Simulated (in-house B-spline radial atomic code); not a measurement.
# Ts²⁶⁺: excited configurations in jj coupling

Aim: the energies of several excited configurations of Ts²⁶⁺ above a reference configuration, each from its own self-consistent run.

Program: in-house B-spline radial atomic code version 1. Level of theory: Dirac-Hartree-Fock, average of configuration, Fermi nucleus, basis-set limit. These are calculated values, not measurements, unless marked.

### Step 1. Starting point

```
element       : tennessine (Z = 117)
charge        : +26
electrons     : 91
configuration : 1s2 2s2 2p6 3s2 3p6 3d10 4s2 4p6 4d10 4f14 5s2 5p6 5d10 5f-5 6s2 6p6
Hamiltonian   : Dirac-Coulomb
nucleus       : Fermi, rms radius 6.129 fm
```

In configurations, a minus sign after the shell means j = l − 1/2 and a plus sign j = l + 1/2; the count of electrons follows.

The configuration is taken from the isoelectronic series, and need not be the lowest at this charge.

Settings of the run:

```ini
Z = 117
electrons = 91.0
configuration = 1s2 2s2 2p6 3s2 3p6 3d10 4s2 4p6 4d10 4f14 5s2 5p6 5d10 5f-5 6s2 6p6
hamiltonian = dirac
method = hf
spin_polarised = False
nucleus = fermi
rms_radius = 6.128898200322215
mass_number = 294
atomic_mass = 294.21084
speed_of_light = 137.035999084
```

From the earlier run of the reference: total energy -53215.688629 hartree. Levels, eight at most:

```tsv
orbital	occupation	energy (eV)	<r> (bohr)
5p1/2	2	-1564.90	0.4147
5p3/2	4	-1248.28	0.4912
5d3/2	4	-1062.13	0.5082
5d5/2	6	-1003.77	0.5284
6s1/2	2	-796.68	0.7450
5f5/2	5	-782.17	0.5561
6p1/2	2	-737.28	0.7627
6p3/2	4	-626.87	0.8844
```

### Step 2. Configuration 1s2 2s2 2p6 3s2 3p6 3d10 4s2 4p6 4d10 4f-6 4f+7 5s2 5p6 5d10 5f-4 5f+2 6s2 6p6

Settings of the run:

```ini
Z = 117
electrons = 91.0
configuration = 1s2 2s2 2p6 3s2 3p6 3d10 4s2 4p6 4d10 4f-6 4f+7 5s2 5p6 5d10 5f-4 5f+2 6s2 6p6
hamiltonian = dirac
method = hf
spin_polarised = False
nucleus = fermi
rms_radius = 6.128898200322215
mass_number = 294
atomic_mass = 294.21084
speed_of_light = 137.035999084
```

Results of the run (chosen fields of its result record, rounded):

```text
status: converged
scf [iteration, energy, orbital gradient]:
  - [1, -53072.2523954, 4.93]
  - [2, -53163.4257101, 1.07]
  - [3, -53171.8668511, 0.352]
  - [4, -53172.7543222, 0.128]
  - [5, -53172.8557762, 0.0374]
  - [6, -53172.8680056, 0.00631]
  - [7, -53172.8681417, 0.000172]
  - [8, -53172.8681418, 9.16e-06]
  - [9, -53172.8681418, 2.06e-07]
energy [hartree]: {"total": -53172.8681418, "kinetic": 80345.4186525, "nuclear": -148989.520523, "coulomb": 16171.0433918, "exact_exchange": -699.809663341}
breit [hartree]: {"gaunt": 106.0056, "retardation": -10.51822, "frequency_dependence": -3.094829}
qed [hartree]: {"uehling": -43.69485, "wichmann_kroll": 2.814578}
recoil [hartree]: 0.0442161
orbitals [hartree, bohr; first row names the columns]:
  - ["name", "occ", "eps", "<r>"]
  - ["1s1/2", 2.0, -8014.6044, 0.0089873]
  - ["2s1/2", 2.0, -1696.6613, 0.036798]
  - ["2p1/2", 2.0, -1658.7175, 0.028068]
  - ["2p3/2", 4.0, -1143.1824, 0.042397]
  - ["3s1/2", 2.0, -484.04886, 0.098343]
  - ["3p1/2", 2.0, -464.62733, 0.090393]
  - ["3p3/2", 4.0, -337.99818, 0.11578]
  - ["3d3/2", 4.0, -306.90318, 0.098577]
  - ["3d5/2", 6.0, -286.56079, 0.10523]
  - ["4s1/2", 2.0, -162.43443, 0.21059]
  - ["4p1/2", 2.0, -152.65187, 0.2055]
  - ["4p3/2", 4.0, -115.28598, 0.24985]
  - ["4d3/2", 4.0, -99.912892, 0.24061]
  - ["4d5/2", 6.0, -94.005082, 0.25197]
  - ["4f5/2", 6.0, -74.164222, 0.23048]
  - ["4f7/2", 7.0, -72.320553, 0.23576]
  - ["5s1/2", 2.0, -62.637672, 0.40881]
  - ["5p1/2", 2.0, -57.991603, 0.41235]
  - ["5p3/2", 4.0, -46.292224, 0.48856]
  - ["5d3/2", 4.0, -39.279207, 0.50466]
  - ["5d5/2", 6.0, -37.329504, 0.52477]
  - ["5f5/2", 4.0, -29.012275, 0.55063]
  - ["5f7/2", 2.0, -28.486499, 0.56087]
  - ["6s1/2", 2.0, -29.42316, 0.74177]
  - ["6p1/2", 2.0, -27.21044, 0.7596]
  - ["6p3/2", 4.0, -23.144399, 0.88053]
sum_r [bohr^k]: {"-1": 1274.845, "1": 28.13557, "2": 15.11603}
energy_minus_base [hartree]: 42.8204868
```

Wall time 2.1 s (1 thread, shared host).

energy_minus_base is the energy less that of the reference run.

### Step 3. Configuration 1s2 2s2 2p6 3s2 3p6 3d10 4s2 4p6 4d10 4f14 5s2 5p6 5d10 5f-4 5f+1 6s2 6p6

Settings of the run:

```ini
Z = 117
electrons = 91.0
configuration = 1s2 2s2 2p6 3s2 3p6 3d10 4s2 4p6 4d10 4f14 5s2 5p6 5d10 5f-4 5f+1 6s2 6p6
hamiltonian = dirac
method = hf
spin_polarised = False
nucleus = fermi
rms_radius = 6.128898200322215
mass_number = 294
atomic_mass = 294.21084
speed_of_light = 137.035999084
```

Result record:

```text
status: converged
scf [iteration, energy, orbital gradient]:
  - [1, -53125.4843285, 4.93]
  - [2, -53207.7683093, 0.95]
  - [3, -53214.3681489, 0.324]
  - [4, -53215.072144, 0.12]
  - [5, -53215.1571252, 0.0335]
  - [6, -53215.1663384, 0.00664]
  - [7, -53215.1665013, 0.000154]
  - [8, -53215.1665014, 7.58e-06]
  - [9, -53215.1665014, 2.45e-07]
energy [hartree]: {"total": -53215.1665014, "kinetic": 80378.9844532, "nuclear": -149152.004295, "coulomb": 16262.6830963, "exact_exchange": -704.829755475}
breit [hartree]: {"gaunt": 106.022, "retardation": -10.5184, "frequency_dependence": -3.093076}
qed [hartree]: {"uehling": -43.68926, "wichmann_kroll": 2.814218}
recoil [hartree]: 0.04421064
orbitals [hartree, bohr; first row names the columns]:
  - ["name", "occ", "eps", "<r>"]
  - ["1s1/2", 2.0, -8013.172, 0.0089873]
  - ["2s1/2", 2.0, -1695.1523, 0.036797]
  - ["2p1/2", 2.0, -1657.229, 0.028067]
  - ["2p3/2", 4.0, -1141.6594, 0.042396]
  - ["3s1/2", 2.0, -482.47239, 0.098352]
  - ["3p1/2", 2.0, -463.03817, 0.090396]
  - ["3p3/2", 4.0, -336.4678, 0.11582]
  - ["3d3/2", 4.0, -305.30944, 0.098591]
  - ["3d5/2", 6.0, -285.0451, 0.10528]
  - ["4s1/2", 2.0, -161.20954, 0.21094]
  - ["4p1/2", 2.0, -151.37592, 0.20588]
  - ["4p3/2", 4.0, -114.26839, 0.25052]
  - ["4d3/2", 4.0, -98.792875, 0.24147]
  - ["4d5/2", 6.0, -93.051557, 0.25284]
  - ["4f5/2", 6.0, -72.956211, 0.23177]
  - ["4f7/2", 8.0, -71.159116, 0.23718]
  - ["5s1/2", 2.0, -62.112848, 0.41064]
  - ["5p1/2", 2.0, -57.47979, 0.41448]
  - ["5p3/2", 4.0, -45.910893, 0.49113]
  - ["5d3/2", 4.0, -38.944221, 0.50809]
  - ["5d5/2", 6.0, -36.964407, 0.52824]
  - ["5f5/2", 4.0, -28.727792, 0.55602]
  - ["5f7/2", 1.0, -28.218321, 0.56583]
  - ["6s1/2", 2.0, -29.283194, 0.74491]
  - ["6p1/2", 2.0, -27.082769, 0.76291]
  - ["6p3/2", 4.0, -23.044807, 0.8841]
sum_r [bohr^k]: {"-1": 1276.234, "1": 27.94929, "2": 14.98132}
energy_minus_base [hartree]: 0.522127276
```

Run time: 1.9 s. Hardware: 1 thread, shared host.

### Step 4. Configuration 1s2 2s2 2p6 3s2 3p6 3d10 4s2 4p6 4d10 4f14 5s2 5p6 5d10 5f-1 5f+4 6s2 6p6

Settings of the run:

```ini
Z = 117
electrons = 91.0
configuration = 1s2 2s2 2p6 3s2 3p6 3d10 4s2 4p6 4d10 4f14 5s2 5p6 5d10 5f-1 5f+4 6s2 6p6
hamiltonian = dirac
method = hf
spin_polarised = False
nucleus = fermi
rms_radius = 6.128898200322215
mass_number = 294
atomic_mass = 294.21084
speed_of_light = 137.035999084
```

Result record:

```text
status: converged
scf [iteration, energy, orbital gradient]:
  - [1, -53124.4267559, 4.93]
  - [2, -53206.4038327, 0.948]
  - [3, -53213.0688086, 0.323]
  - [4, -53213.7767882, 0.12]
  - [5, -53213.8617656, 0.0322]
  - [6, -53213.8710725, 0.00657]
  - [7, -53213.8712455, 0.00016]
  - [8, -53213.8712456, 7.9e-06]
  - [9, -53213.8712456, 2.69e-07]
energy [hartree]: {"total": -53213.8712456, "kinetic": 80375.5458594, "nuclear": -149142.329451, "coulomb": 16257.0974887, "exact_exchange": -704.185142844}
breit [hartree]: {"gaunt": 105.9945, "retardation": -10.51851, "frequency_dependence": -3.093983}
qed [hartree]: {"uehling": -43.6896, "wichmann_kroll": 2.814241}
recoil [hartree]: 0.044213
orbitals [hartree, bohr; first row names the columns]:
  - ["name", "occ", "eps", "<r>"]
  - ["1s1/2", 2.0, -8013.2574, 0.0089873]
  - ["2s1/2", 2.0, -1695.2415, 0.036797]
  - ["2p1/2", 2.0, -1657.3161, 0.028067]
  - ["2p3/2", 4.0, -1141.7511, 0.042396]
  - ["3s1/2", 2.0, -482.5521, 0.09835]
  - ["3p1/2", 2.0, -463.07917, 0.090389]
  - ["3p3/2", 4.0, -336.56991, 0.11582]
  - ["3d3/2", 4.0, -305.30207, 0.098574]
  - ["3d5/2", 6.0, -285.18536, 0.10529]
  - ["4s1/2", 2.0, -161.27067, 0.21094]
  - ["4p1/2", 2.0, -151.4159, 0.20589]
  - ["4p3/2", 4.0, -114.33341, 0.25053]
  - ["4d3/2", 4.0, -98.825705, 0.24138]
  - ["4d5/2", 6.0, -93.127373, 0.2529]
  - ["4f5/2", 6.0, -72.917033, 0.23185]
  - ["4f7/2", 8.0, -71.288618, 0.23707]
  - ["5s1/2", 2.0, -62.155077, 0.41055]
  - ["5p1/2", 2.0, -57.389262, 0.41397]
  - ["5p3/2", 4.0, -46.02086, 0.49103]
  - ["5d3/2", 4.0, -38.675932, 0.50787]
  - ["5d5/2", 6.0, -37.191644, 0.52785]
  - ["5f5/2", 1.0, -28.676263, 0.55593]
  - ["5f7/2", 4.0, -28.303205, 0.56515]
  - ["6s1/2", 2.0, -29.299234, 0.7446]
  - ["6p1/2", 2.0, -27.046626, 0.76363]
  - ["6p3/2", 4.0, -23.067633, 0.88331]
sum_r [bohr^k]: {"-1": 1276.151, "1": 27.96837, "2": 15.00414}
energy_minus_base [hartree]: 1.81738307
```

Wall time 1.9 s (1 thread, shared host).

### Step 5. Run with 1s2 2s2 2p6 3s2 3p6 3d10 4s2 4p6 4d10 4f14 5s2 5p6 5d10 5f-3 5f+2 6s2 6p6

Settings of the run:

```ini
Z = 117
electrons = 91.0
configuration = 1s2 2s2 2p6 3s2 3p6 3d10 4s2 4p6 4d10 4f14 5s2 5p6 5d10 5f-3 5f+2 6s2 6p6
hamiltonian = dirac
method = hf
spin_polarised = False
nucleus = fermi
rms_radius = 6.128898200322215
mass_number = 294
atomic_mass = 294.21084
speed_of_light = 137.035999084
```

Result record:

```text
status: converged
scf [iteration, energy, orbital gradient]:
  - [1, -53125.0967563, 4.93]
  - [2, -53207.1464339, 0.952]
  - [3, -53213.880515, 0.323]
  - [4, -53214.5947008, 0.119]
  - [5, -53214.6799227, 0.0326]
  - [6, -53214.6893706, 0.00667]
  - [7, -53214.6895437, 0.000159]
  - [8, -53214.6895438, 7.78e-06]
  - [9, -53214.6895438, 2.54e-07]
energy [hartree]: {"total": -53214.6895438, "kinetic": 80377.797722, "nuclear": -149148.676441, "coulomb": 16260.2077007, "exact_exchange": -704.018525816}
breit [hartree]: {"gaunt": 106.0119, "retardation": -10.51843, "frequency_dependence": -3.093379}
qed [hartree]: {"uehling": -43.68937, "wichmann_kroll": 2.814226}
recoil [hartree]: 0.04421139
orbitals [hartree, bohr; first row names the columns]:
  - ["name", "occ", "eps", "<r>"]
  - ["1s1/2", 2.0, -8013.2014, 0.0089873]
  - ["2s1/2", 2.0, -1695.183, 0.036797]
  - ["2p1/2", 2.0, -1657.259, 0.028067]
  - ["2p3/2", 4.0, -1141.6909, 0.042396]
  - ["3s1/2", 2.0, -482.49993, 0.098351]
  - ["3p1/2", 2.0, -463.05283, 0.090394]
  - ["3p3/2", 4.0, -336.50278, 0.11582]
  - ["3d3/2", 4.0, -305.30797, 0.098585]
  - ["3d5/2", 6.0, -285.09279, 0.10528]
  - ["4s1/2", 2.0, -161.23074, 0.21094]
  - ["4p1/2", 2.0, -151.39008, 0.20589]
  - ["4p3/2", 4.0, -114.29082, 0.25052]
  - ["4d3/2", 4.0, -98.804592, 0.24144]
  - ["4d5/2", 6.0, -93.077576, 0.25286]
  - ["4f5/2", 6.0, -72.943935, 0.2318]
  - ["4f7/2", 8.0, -71.203028, 0.23714]
  - ["5s1/2", 2.0, -62.127476, 0.41061]
  - ["5p1/2", 2.0, -57.450165, 0.41431]
  - ["5p3/2", 4.0, -45.947987, 0.49109]
  - ["5d3/2", 4.0, -38.85525, 0.50802]
  - ["5d5/2", 6.0, -37.040542, 0.5281]
  - ["5f5/2", 3.0, -28.711019, 0.55599]
  - ["5f7/2", 2.0, -28.246993, 0.5656]
  - ["6s1/2", 2.0, -29.288778, 0.7448]
  - ["6p1/2", 2.0, -27.070949, 0.76315]
  - ["6p3/2", 4.0, -23.052579, 0.88383]
sum_r [bohr^k]: {"-1": 1276.205, "1": 27.95593, "2": 14.98931}
energy_minus_base [hartree]: 0.999084831
```

Wall time 1.9 s (1 thread, shared host).

### Step 6. Energies above the reference

| net move | configuration | energy above the reference (eV) | largest <r> (bohr) |
| --- | --- | --- | --- |
| 5f5/2 → 5f7/2 | 1s2 2s2 2p6 3s2 3p6 3d10 4s2 4p6 4d10 4f14 5s2 5p6 5d10 5f-4 5f+1 6s2 6p6 | 14.208 | 0.884 |
| 2×5f5/2 → 2×5f7/2 | 1s2 2s2 2p6 3s2 3p6 3d10 4s2 4p6 4d10 4f14 5s2 5p6 5d10 5f-3 5f+2 6s2 6p6 | 27.186 | 0.884 |
| 4×5f5/2 → 4×5f7/2 | 1s2 2s2 2p6 3s2 3p6 3d10 4s2 4p6 4d10 4f14 5s2 5p6 5d10 5f-1 5f+4 6s2 6p6 | 49.454 | 0.883 |
| 4f7/2, 5f5/2 → 2×5f7/2 | 1s2 2s2 2p6 3s2 3p6 3d10 4s2 4p6 4d10 4f-6 4f+7 5s2 5p6 5d10 5f-4 5f+2 6s2 6p6 | 1165.20 | 0.881 |

What this shows: The energies run from 14.208 eV (5f5/2 → 5f7/2) to 1165.20 eV (4f7/2, 5f5/2 → 2×5f7/2). Koopmans' estimate of the ionisation threshold is 626.87 eV; 1 configuration exceeds it by over 2 % and could autoionise. Two partly filled shells share a symmetry and can mix in the average, which may lower the energy, for: 4f7/2, 5f5/2 → 2×5f7/2. These are averages over configurations, without correlation, not spectroscopic levels.
